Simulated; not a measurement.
# Sc2GaN3: one candidate of a structure search, part 3 of 3

Where does this trial cell of Sc2GaN3 go when cell and atoms are let free?

DFT PBE, scalar-relativistic, plane waves, PAW. Earlier steps stand in the parts before.

## 5. Relaxation on the finer mesh

The end of the coarse run is made exact in the group found at a tolerance of 0.06 Å and reduced to its primitive cell.

Input file input.yaml:

```yaml
crystal:
  lattice:
    - [-1.5777439788, 1.5777439788, 6.6364663786]
    - [1.5777439788, -1.5777439788, 6.6364663786]
    - [1.5777439788, 1.5777439788, -6.6364663786]
  atoms:
    - { symbol: Sc, position: [0.8369662272, 0.8369662272, 0.0] }
    - { symbol: Sc, position: [0.1630337728, 0.1630337728, 0.0] }
    - { symbol: Ga, position: [0.5, 0.5, 0.0] }
    - { symbol: "N", position: [0.6641106706, 0.6641106706, 0.0] }
    - { symbol: "N", position: [0.3358893294, 0.3358893294, 0.0] }
    - { symbol: "N", position: [0.0, 0.0, 0.0] }
basis:
  ecutwfc: 420
kpoints:
  mp_grid: { grid: [16, 16, 16] }
hamiltonian:
  xc: pbe
scf:
  occupations: { method: gaussian, width: 0.02 }
output:
  forces: true
  stress: true
  eigenvalues: true
  write_density: true
  write_potential: true
  elf: true
  volumetric_format: npy
relax:
  adjacent_minimum: "off"
  f_tol: 0.01
  max_steps: 80
  cell: { stress_tol: 0.05 }
```

Command:

```
$ dft run input.yaml --threads 1 --pin off --max-ram 2560MiB --backend cpu --events-out ev --progress --plain --runs-dir out
```

Standard output:

```text
Warning: RAYON_NUM_THREADS=1 ignored (pool sized by the plan → 1); use --threads N
basis.fft_grid_basis auto: the FFT boxes are laid along the combinations [[1, -1, 0], [0, 1, 0], [1, 0, 1]] of the cell's own vectors, 4.463, 7.002 and 3.155 Å long. The dense box has 30×48×24 points. Along the cell's own vectors, as sized, it would have 48×48×48, 3.20 times as many. Of the 16 symmetry operations that the crystal satisfies within crystal.symmetry.tolerance (time reversal apart; of a slab, those that keep its plane) the dense box along the cell's own vectors carries 16, and the one as laid loses 14 of those. basis.fft_grid_basis: typed keeps the cell's own vectors: state it where this run's energies or levels are differenced outside the engine with another run's, or held beside a run that keeps those vectors. Those combinations have planes normal to reciprocal vector 3, as the cell's own vectors have. Each planar average written beside output.write_density, output.write_potential has a row for each plane of the box: 24. The volumetric files lie along those combinations, not along the cell's own vectors: a cube or XSF file states them, and fields.json those of NumPy files.
Engine: dft, x86_64-unknown-linux-gnu
Pseudopotentials: kind: paw
Pseudopotential: Sc, paw, valence charge 11, recommended cutoff 420 eV (normal), Sc.paw
Pseudopotential: Ga, paw, valence charge 13, recommended cutoff 420 eV (normal), Ga.paw
Pseudopotential: N, paw, valence charge 5, recommended cutoff 420 eV (normal), N.paw
Functional definition: PBE
  parameter kappa = 0.804
  parameter beta = 0.06672455060314922
  exchange = pbe_x(kappa = kappa, mu = beta*pi^2/3)
  correlation = pbe_c(beta = beta)
Crystal: 6 atoms, lattice volume = 66.080 Å³
Basis set: ecut = 420 eV, 1299 PW (Γ), FFT grids on a1−a2, a2, a1+a3, exchange–correlation on 60×96×48 points (8 copies of the dense FFT grid, shifted against one another)
Bands: 31, of which v1, the nominal top of the filled ones, is band 25 counted from 1 (24 counted from 0)
Symmetry: 16 space group operations
Space group: I4/mmm (ITA 139), of the structure as read, at distance tolerance 4.0e-5 Å
k-points: 349 of 4096
Non-local potential: Sc, projectors of the file, l = 0: 3, l = 1: 2, l = 2: 3, l = 3: 1
Non-local potential: Ga, projectors of the file, l = 0: 2, l = 1: 2, l = 2: 3, l = 3: 1
Non-local potential: N, projectors of the file, l = 0: 2, l = 1: 2, l = 2: 1
PAW form: soft (Blöchl's): semilocal exchange-correlation on the pseudo side does not see the compensation charge
PAW one-centre angular grid: Sc, 590 points (default); XC on 64 Gauss nodes
PAW one-centre angular grid: Ga, 590 points (default); XC on 64 Gauss nodes
PAW one-centre angular grid: N, 110 points (default); XC on 64 Gauss nodes
Initial density: superposition of atomic densities (neutral atoms: chi_scale 0, normalization atom), corrected by the library's trained network
Initial wavefunctions: pseudopotential atomic-orbital guess
Functional: x = pbe(κ = 0.804, μ = 0.2195149727645171), c = pbe(β = 0.06672455060314922)
SCF iter   1: F=—  HF=-9213.925575 eV  |F-HF|=—  |Δ(HF+E_count)|=         —  Δρ=3.53e-3  dr2=7.59e-3  ethr=1.77e-3  ⟨swp⟩=5.1  Hψ=43388  notcnv=0
preconditioner: auto → Resta (q_TF=auto, 2.604 Å⁻¹)  ε∞=4.4  [insulator: Δε(μ)=0.515 eV  Ē_g=16.685 eV  σ=0.020 eV  W_gap=1.00  n_scr=20 (ndim 8)  ℏωp=31.0 eV  f_vac=0.000  D(μ)=0.00/eV (n_scr^D=0)  ε∞_Penn≈4.4]
SCF iter   2: F=—  HF=-9213.923704 eV  |F-HF|=—  |Δ(HF+E_count)|=   1.87e-3  Δρ=1.59e-3  dr2=1.10e-3  ethr=1.52e-5  ⟨swp⟩=2.1  Hψ=17798  notcnv=0  defer=526
SCF iter   3: F=—  HF=-9213.923620 eV  |F-HF|=—  |Δ(HF+E_count)|=   8.42e-5  Δρ=7.88e-4  dr2=2.80e-4  ethr=2.21e-6  ⟨swp⟩=2.0  Hψ=12782  notcnv=0  defer=526
SCF iter   4: F=—  HF=-9213.923610 eV  |F-HF|=—  |Δ(HF+E_count)|=   9.90e-6  Δρ=1.48e-4  dr2=2.19e-5  ethr=5.61e-7  ⟨swp⟩=2.0  Hψ=13552  notcnv=0  defer=526
SCF iter   5: F=—  HF=-9213.923702 eV  |F-HF|=—  |Δ(HF+E_count)|=   9.25e-5  Δρ=8.69e-5  dr2=3.97e-6  ethr=4.39e-8  ⟨swp⟩=2.0  Hψ=16209  notcnv=0  defer=526
SCF iter   6: F=—  HF=-9213.923702 eV  |F-HF|=—  |Δ(HF+E_count)|=   2.00e-7  Δρ=2.03e-5  dr2=2.14e-7  ethr=7.93e-9  ⟨swp⟩=2.0  Hψ=13806  notcnv=0  defer=526
SCF iter   7: F=-9213.923702 eV  HF=-9213.923702 eV  |F-HF|=1.92e-8  |Δ(HF+E_count)|=   2.46e-8  Δρ=6.41e-6  dr2=2.27e-8  ethr=2.00e-10  ⟨swp⟩=10.6  Hψ=60704  notcnv=0
SCF 1 converged in 7 iterations: F = -9213.923702 eV  dr2 = 2.27e-8
relax step   1: F+E_penalty+E_count = -9213.92370190 eV  Δ(F+E_penalty+E_count) = +0.000e0 eV  max|allowed force component| = 1.026e-2 eV/Å  Δτ_max = 0.0000 Å  P = +0.003 GPa  Ω = 66.080 Å³  (7 SCF iters, dr2 threshold 1.00e-7 eV, accepted)
Initial density: handed on by an earlier stage of this run
Initial wavefunctions: those handed on with the density
iter 1 solved again at ethr=1.57e-8 eV; its pass at ethr=3.10e-3 eV (dr2=7.84e-6 eV) is discarded
SCF iter   1: F=—  HF=-9213.923615 eV  |F-HF|=—  |Δ(HF+E_count)|=         —  Δρ=9.16e-5  dr2=7.66e-6  ethr=1.57e-8  ⟨swp⟩=1.2  Hψ=48143  notcnv=0
preconditioner: auto → Resta (q_TF=auto, 2.604 Å⁻¹)  ε∞=4.4  [insulator: Δε(μ)=0.482 eV  Ē_g=16.683 eV  σ=0.020 eV  W_gap=1.00  n_scr=20 (ndim 8)  ℏωp=31.0 eV  f_vac=0.000  D(μ)=0.00/eV (n_scr^D=0)  ε∞_Penn≈4.4]
SCF iter   2: F=—  HF=-9213.923707 eV  |F-HF|=—  |Δ(HF+E_count)|=   9.20e-5  Δρ=3.71e-5  dr2=6.02e-7  ethr=1.53e-8  ⟨swp⟩=2.0  Hψ=17856  notcnv=0
SCF iter   3: F=—  HF=-9213.923707 eV  |F-HF|=—  |Δ(HF+E_count)|=   4.71e-7  Δρ=1.73e-5  dr2=1.25e-7  ethr=1.20e-9  ⟨swp⟩=2.0  Hψ=14326  notcnv=0
SCF iter   4: F=—  HF=-9213.923707 eV  |F-HF|=—  |Δ(HF+E_count)|=   1.85e-8  Δρ=6.58e-6  dr2=2.01e-8  ethr=2.49e-10  ⟨swp⟩=2.1  Hψ=13442  notcnv=0
SCF iter   5: F=-9213.923707 eV  HF=-9213.923707 eV  |F-HF|=9.88e-10  |Δ(HF+E_count)|=   3.31e-9  Δρ=1.75e-6  dr2=1.75e-9  ethr=1.32e-11  ⟨swp⟩=6.6  Hψ=51303  notcnv=0
SCF 2 converged in 5 iterations: F = -9213.923707 eV  dr2 = 1.75e-9
relax step   2: F+E_penalty+E_count = -9213.92370727 eV  Δ(F+E_penalty+E_count) = -5.374e-6 eV  max|allowed force component| = 3.165e-3 eV/Å  Δτ_max = 0.0005 Å  P = -0.004 GPa  Ω = 66.080 Å³  energy of the carried Pulay correction = -2.194e-7 eV  (5 SCF iters, dr2 threshold 6.58e-9 eV, accepted)
Initial wavefunctions: pseudopotential atomic-orbital guess (no wavefunctions were taken with the density)
iter 1 solved again at ethr=9.51e-9 eV; its pass at ethr=3.10e-3 eV (dr2=4.75e-6 eV) is discarded
SCF iter   1: F=—  HF=-9213.923612 eV  |F-HF|=—  |Δ(HF+E_count)|=         —  Δρ=6.81e-6  dr2=8.89e-9  ethr=9.51e-9  ⟨swp⟩=3.2  Hψ=71502  notcnv=0
preconditioner: auto → Resta (q_TF=auto, 2.604 Å⁻¹)  ε∞=4.4  [insulator: Δε(μ)=0.481 eV  Ē_g=16.683 eV  σ=0.020 eV  W_gap=1.00  n_scr=20 (ndim 8)  ℏωp=31.0 eV  f_vac=0.000  D(μ)=0.00/eV (n_scr^D=0)  ε∞_Penn≈4.4]
SCF iter   2: F=—  HF=-9213.923706 eV  |F-HF|=—  |Δ(HF+E_count)|=   9.42e-5  Δρ=3.22e-6  dr2=3.86e-9  ethr=1.78e-11  ⟨swp⟩=3.0  Hψ=26777  notcnv=0
SCF iter   3: F=—  HF=-9213.923706 eV  |F-HF|=—  |Δ(HF+E_count)|=  4.95e-10  Δρ=1.87e-6  dr2=7.51e-10  ethr=7.73e-12  ⟨swp⟩=2.0  Hψ=13186  notcnv=0
SCF iter   4: F=—  HF=-9213.923706 eV  |F-HF|=—  |Δ(HF+E_count)|=  6.22e-10  Δρ=1.11e-6  dr2=2.89e-10  ethr=1.50e-12  ⟨swp⟩=1.2  Hψ=10880  notcnv=0
SCF iter   5: F=-9213.923706 eV  HF=-9213.923706 eV  |F-HF|=9.09e-12  |Δ(HF+E_count)|=  3.15e-10  Δρ=1.30e-7  dr2=1.17e-11  ethr=1.00e-12  ⟨swp⟩=3.9  Hψ=48525  notcnv=0
SCF 3 converged in 5 iterations: F = -9213.923706 eV  dr2 = 1.17e-11
relax step   3: F+E_penalty+E_count = -9213.92370575 eV  Δ(F+E_penalty+E_count) = +1.526e-6 eV  max|allowed force component| = 3.160e-3 eV/Å  Δτ_max = 0.0000 Å  P = -0.004 GPa  Ω = 66.080 Å³  stress off target by 7.87e-3 GPa  SCF on the basis re-selected at this cell (its energy is not comparable with the rows above)  (5 SCF iters)
basis re-selected at this cell: Δ(F+E_penalty+E_count) = +1.526e-6 eV, ΔP = +0.000 GPa vs the last step (what re-selecting the basis moved, of the pressure what is left beyond the Pulay correction that the steps carried, after the strain that the cell walked since its last selection, with what the two solves' SCF thresholds leave and, on support functions, any second-order correction that the steps lacked; it is no measure of the basis error at this ecutwfc). This SCF's stress stands 7.87e-3 GPa from its target on what of the cell is left free (relax.cell.stress_tol is 5.00e-2 GPa) and its largest allowed force component is 3.16e-3 eV/Å (relax.f_tol is 1.00e-2 eV/Å): within both
SCF converged after 5 iterations
Free energy (F): -9213.923706 eV
Harris-Foulkes:  -9213.923706 eV  (|F-HF|=9.09e-12)
Internal energy: -9213.923706 eV  (E = F + TS)
E sigma→0 (E₀):  -9213.923706 eV
Fermi energy:    12.618160 eV
--- Per-component energies (eV) ---
  E_band       = -168.244023
  E_kinetic    = 1035.167795
  E_local      = -3393.288209  (includes V_loc(G=0)·N_el)
  E_nonlocal   = 726.465816
  E_hartree    = 1362.013535
  E_xc         = -461.675504
  E_vxc        = -550.877753  (∫ρ·V_xc dr)
  E_paw        = -4286.545376  (= ΣΔE_a)
  E_vpaw       = -709.738906  (= ΣTr[D̂ρ^β])
  E_aug_tail   = 0.000184  (compensation charges beyond the density's cutoff)
  E_ewald      = -4196.061945
  E_smearing   = -0.000000  (= −TS)
  E_closure    = 0.000000  (closes the sum)
  Σ components = -9213.923706   (vs F -9213.923706, Δ=0.00e0)
--- Forces (eV/Å), atoms counted from 1 ---
  atom   1  Sc    -0.00000000    -0.00000000     0.00248935
  atom   2  Sc     0.00000000     0.00000000    -0.00248935
  atom   3  Ga     0.00000000     0.00000000    -0.00000000
  atom   4  N      0.00000000     0.00000000     0.00316034
  atom   5  N      0.00000000     0.00000000    -0.00316034
  atom   6  N     -0.00000000    -0.00000000    -0.00000000
  max |Σ_I F_I| component: 6.07e-18 eV/Å
--- Stress (GPa, compression-positive) ---
       -0.007874       0.000000       0.000000
        0.000000      -0.007874       0.000000
        0.000000       0.000000       0.004868
  P = ⅓ Tr σ = -0.0036 GPa (-0.036 kbar)
--- Band table (eV; the first three rows and the last of 349) ---
  k-point 0: bands = ["-35.8175", "-35.7604", "-14.6877", "-14.3969", "-14.3465", "-14.3465", "-14.2558", "-14.2558", "-2.7970", "-2.4070", "-2.0445", "-1.8892", "-1.8813", "-1.8813", "-0.9724", "-0.0435", "7.8888", "8.1364", "10.2192", "10.2192", "11.6376", "11.6376", "12.2247", "12.3773", "12.3773", "12.9129", "13.9256", "13.9757", "15.6828", "15.6828", "16.4280"]
  k-point 1: bands = ["-35.8137", "-35.7588", "-14.6825", "-14.4222", "-14.3590", "-14.3348", "-14.2744", "-14.2660", "-2.7213", "-2.3715", "-2.0373", "-1.8981", "-1.8854", "-1.8835", "-0.9033", "-0.0162", "7.8414", "7.9208", "10.0355", "10.4177", "11.2807", "11.2883", "11.8038", "12.1224", "12.1974", "13.4096", "14.2886", "14.2902", "15.5744", "15.8488", "16.7065"]
  k-point 2: bands = ["-35.8030", "-35.7542", "-14.6690", "-14.4683", "-14.3945", "-14.3249", "-14.3236", "-14.2949", "-2.5419", "-2.2680", "-2.0161", "-1.8993", "-1.8956", "-1.8899", "-0.7263", "0.0615", "7.2827", "8.0096", "9.5740", "10.5164", "10.5708", "10.7526", "10.9531", "11.8809", "11.8894", "14.3274", "15.0242", "15.0747", "15.2888", "16.2760", "16.9439"]
  k-point 348: bands = ["-35.8170", "-35.7609", "-14.6569", "-14.4307", "-14.3473", "-14.3473", "-14.2550", "-14.2550", "-2.7200", "-2.1361", "-2.0445", "-1.8892", "-1.8814", "-1.8814", "-1.4946", "0.0263", "8.1202", "9.3896", "9.9481", "10.2740", "10.2740", "11.7084", "11.7084", "12.0916", "12.0916", "12.8586", "14.0177", "14.6497", "16.3771", "16.3771", "16.4323"]
--- Relaxed structure (2 steps of the walk, 2 accepted, 1 SCFs on fresh bases) ---
  F+E_penalty+E_count = -9213.92370575 eV   max|allowed force component| = 3.160e-3 eV/Å   (the final SCF, on the basis selected at the relaxed cell)
  cell:  # Å, volume = 66.0801 Å³
    - [-1.5777272931858524, 1.5777272931858524, 6.636614581456462]
    - [1.5777272931858524, -1.5777272931858524, 6.636614581456462]
    - [1.5777272931858524, 1.5777272931858524, -6.636614581456462]
  atoms:
    - { symbol: Sc, position: [0.8369252422430168, 0.8369252422430168, -3.1987376579112915e-36] }
    - { symbol: Sc, position: [0.16307475775698313, 0.16307475775698313, -3.913983345394561e-36] }
    - { symbol: Ga, position: [0.49999999999999994, 0.49999999999999994, 6.099456279371221e-36] }
    - { symbol: N, position: [0.6640802121775106, 0.6640802121775106, -3.079530043330746e-36] }
    - { symbol: N, position: [0.33591978782248927, 0.33591978782248927, -2.483491970428021e-36] }
    - { symbol: N, position: [6.807100035329233e-22, 6.807100035329303e-22, 6.576286737693401e-36] }
```

Wall time 2.1 min (1 thread of Intel Xeon Platinum 8259CL at 2.50GHz (Skylake/Cascade Lake), shared host); peak memory 0.88 GiB.

Relaxation path:

| step | energy from step 1 (eV/cell) | largest force component (eV/Å) | pressure (GPa) | volume (Å³) |
| --- | --- | --- | --- | --- |
| 1 | 0.0000 | 0.0103 | 0.00 | 66.08 |
| 2 | 0.0000 | 0.0032 | 0.00 | 66.08 |
| 3 | 0.0000 | 0.0032 | 0.00 | 66.08 |

Step 1 is the start. Step 3 repeats the geometry before it on a plane-wave basis chosen anew for that cell, so its energy need not be comparable with the rows above.

Lengths and angles in the start's conventional setting:

|  | before | after | change |
| --- | --- | --- | --- |
| a (Å) | 3.155 | 3.155 | 0.0 % |
| b (Å) | 3.155 | 3.155 | 0.0 % |
| c (Å) | 13.273 | 13.273 | 0.0 % |
| volume (Å³/atom) | 11.01 | 11.01 | 0.0 % |
| shortest distance (Å) | 2.164 | 2.165 | 0.0 % |
| space group (0.01 Å) | I4/mmm | I4/mmm | same |

Forces and stress were held to the start's 16 operations: a distortion of lower symmetry was not tested.

Axes a, b and c in the maps are those of this run's conventional cell (a, b, c = 3.155, 3.155, 13.273 Å).

Density in a lattice plane of the grid's cell (edges 3.16 and 13.27 Å, at 0.000 of the third edge), which holds Sc and Ga and N.

Values in e/Å³, 12 rows by 6 columns:
```
 0.55  0.29  0.11  0.08  0.11  0.30
 7.35  4.02  0.29  0.14  0.29  4.02
 0.35  0.22  0.11  0.08  0.11  0.22
 3.54  2.07  0.37  0.14  0.37  2.08
 0.50  0.32  0.13  0.08  0.13  0.32
47.66  4.79  0.27  0.14  0.27  4.79
 0.50  0.32  0.13  0.08  0.13  0.32
 3.54  2.08  0.37  0.14  0.37  2.07
 0.35  0.22  0.11  0.08  0.11  0.22
 7.35  4.02  0.29  0.14  0.29  4.02
 0.55  0.30  0.11  0.08  0.11  0.29
 3.49  1.98  0.34  0.12  0.34  1.98
```
Columns run along the first of these edges and rows up along the second, over one cell in 6 and 12 even steps from the bottom left corner. Atoms in the plane (fractional): Sc at (0.00, 0.84), Sc at (0.00, 0.16), Ga at (0.00, 0.50), N at (0.00, 0.66), N at (0.00, 0.34), N at (0.00, 0.00).

ELF in the same plane.

Values, 12 rows by 6 columns:
```
0.27 0.19 0.08 0.06 0.08 0.19
0.04 0.70 0.11 0.12 0.11 0.71
0.16 0.16 0.11 0.09 0.11 0.16
0.04 0.77 0.63 0.12 0.63 0.77
0.42 0.36 0.17 0.06 0.17 0.36
0.36 0.08 0.16 0.12 0.16 0.08
0.42 0.36 0.17 0.06 0.17 0.36
0.04 0.77 0.63 0.12 0.63 0.77
0.16 0.16 0.11 0.09 0.11 0.16
0.04 0.71 0.11 0.12 0.11 0.70
0.27 0.19 0.08 0.06 0.08 0.19
0.00 0.71 0.49 0.11 0.49 0.71
```
Columns run along the first of these edges and rows up along the second, over one cell in 6 and 12 even steps from the bottom left corner. Atoms in the plane (fractional): Sc at (0.00, 0.84), Sc at (0.00, 0.16), Ga at (0.00, 0.50), N at (0.00, 0.66), N at (0.00, 0.34), N at (0.00, 0.00).

Both are smooth fields of the valence electrons: close to the nuclei they are not physical.

The highest ELF values outside the cores: 0.86 in the shell around N, 0.6 Å from N.

## 6. Variant: hubbard.sites [{species: Sc, l: d, u_eff: 3.0}], hubbard.double_counting amf

Changes to input.yaml since step 5:

```diff
@@ -18,2 +18,3 @@
   xc: pbe
+  hubbard: { sites: [{ species: Sc, l: d, u_eff: 3.0 }], double_counting: amf }
 scf:
@@ -22,8 +23,4 @@
   forces: true
+  eigenvalues: true
   stress: true
-  eigenvalues: true
-  write_density: true
-  write_potential: true
-  elf: true
-  volumetric_format: npy
 relax:
```

Command:

```
$ dft run input.yaml --threads 1 --pin off --max-ram 2560MiB --backend cpu --events-out ev --progress --plain --runs-dir out
```

Standard output, cut to the lines that bear on the results:

```text
Warning: RAYON_NUM_THREADS=1 ignored (pool sized by the plan → 1); use --threads N
[...]
Sc: projections on atomic orbitals take those of the free atom [Ne] 3s2 3p6 3d1 4s2, of charge +0.00 (hamiltonian.pseudopotentials.projection_atoms); the dataset's partial waves leave at most 3.7e-7 of an orbital's norm unspanned inside its sphere
[...]
  atoms:
    - { symbol: Sc, position: [0.8371194507721881, 0.8371194507721881, 2.73278648004055e-35] }
    - { symbol: Sc, position: [0.16288054922781184, 0.16288054922781184, 6.376178033556258e-36] }
    - { symbol: Ga, position: [0.5, 0.5, 1.543643099383691e-35] }
    - { symbol: N, position: [0.6639294767644086, 0.6639294767644086, 1.0630873083605386e-35] }
    - { symbol: N, position: [0.3360705232355914, 0.3360705232355914, 6.711924649176573e-36] }
    - { symbol: N, position: [-8.168520042395081e-21, -8.168520042395084e-21, 2.031496431810121e-36] }
```

It took 3.9 min on 1 thread of Intel Xeon Platinum 8259CL at 2.50GHz (Skylake/Cascade Lake), shared host; peak memory 1.5 GiB.

| run | ending | energy change | pressure (GPa) | gap (eV) | force (eV/Å) | cycles | time |
| --- | --- | --- | --- | --- | --- | --- | --- |
| step 5 | converged | 0 | 0.0 | 0.48 | 0.00 | - | 2.1 min |
| variant | converged | -19.7 meV/atom (U changed: no physical gain or loss) | 0.0 | 0.61 | 0.00 | - | 3.9 min |

Changing the Hubbard U moves the energy by -19.7 meV/atom, and the gap on the mesh goes from 0.48 to 0.61 eV. The U term adds an energy of its own, so the shift says nothing about which run is better. 

## 7. What came out

What follows sums up all 3 parts. Changes of volume or cell count from the first structure of part 1.

| quantity | value |
| --- | --- |
| symmetry at the end (tolerance 0.02 Å) | space group I4/mmm (No. 139) |
| conventional cell | a = 3.155 Å, b = 3.155 Å, c = 13.273 Å, α = 90.00°, β = 90.00°, γ = 90.00° |
| volume | 11.01 Å³/atom |
| energy over the elements (uncorrected; H, N, O, F and Cl as molecules) | -1.21 eV/atom |
| gap on the mesh | 0.48 eV |

The space group I4/mmm (No. 139) is kept, and the volume per atom shrinks by 23.4 % from the first guess. A negative formation energy is needed for stability but isn't enough; other structures and compounds were not set against it here. No finished test with a distortion of lower symmetry is shown, so the end may be a saddle point. Other magnetic orders were not searched.
